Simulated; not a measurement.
# ScS: the cost of one run

Method: DFT PBE, scalar-relativistic, plane waves, PAW.

## Step 1: The system as given

The structure is tetragonal, space group I-4m2 (No. 119). Conventional cell: a = 3.944 Å, b = 3.944 Å, c = 5.329 Å, α = 90.00°, β = 90.00°, γ = 90.00°. Around Sc (site symmetry -4m2) lie 4 S at 2.38 Å. S (site symmetry -4m2) is surrounded by 4 Sc at 2.38 Å.

Coordinates:

```cif
data_structure
_symmetry_space_group_name_H-M 'I-4m2'
_symmetry_Int_Tables_number 119
_cell_length_a 3.9440
_cell_length_b 3.9440
_cell_length_c 5.3286
_cell_angle_alpha 90.000
_cell_angle_beta 90.000
_cell_angle_gamma 90.000
_cell_volume 82.89
loop_
_atom_site_label
_atom_site_type_symbol
_atom_site_symmetry_multiplicity
_atom_site_Wyckoff_symbol
_atom_site_fract_x
_atom_site_fract_y
_atom_site_fract_z
_atom_site_occupancy
Sc1 Sc 2 d 0.50000 0.00000 0.25000 1
S1 S 2 a 0.00000 0.00000 0.00000 1
```

Recipe of the guess: species swapped into a database cell of CuBr (I-4m2, No. 119), with Sc on the Cu sites and S on the Br sites. The dimensions are guesses.

## Step 2: The guess as it stands, on a coarse mesh

input.yaml

```yaml
crystal:
  lattice:
    - [-1.97201529, 1.97201529, 2.6643084]
    - [1.97201529, -1.97201529, 2.6643084]
    - [1.97201529, 1.97201529, -2.6643084]
  atoms:
    - { symbol: Sc, position: [0.25, 0.75, 0.5] }
    - { symbol: S, position: [0.0, 0.0, 0.0] }
basis:
  ecutwfc: 420
kpoints:
  mp_grid: { grid: [6, 6, 6] }
hamiltonian:
  xc: pbe
scf:
  occupations: { method: gaussian, width: 0.1 }
  lower_state_search: "off"
output:
  forces: true
  stress: true
  eigenvalues: true
```

Launch:

```sh
> dft run input.yaml --threads 1 --pin off --max-ram 2048MiB --backend cpu --events-out ev --progress --plain --runs-dir out
```

Q: Estimate wall time and peak memory on 1 thread of Arm Neoverse V1, shared host.

About 1.6 s, with a peak of 0.29 GiB.
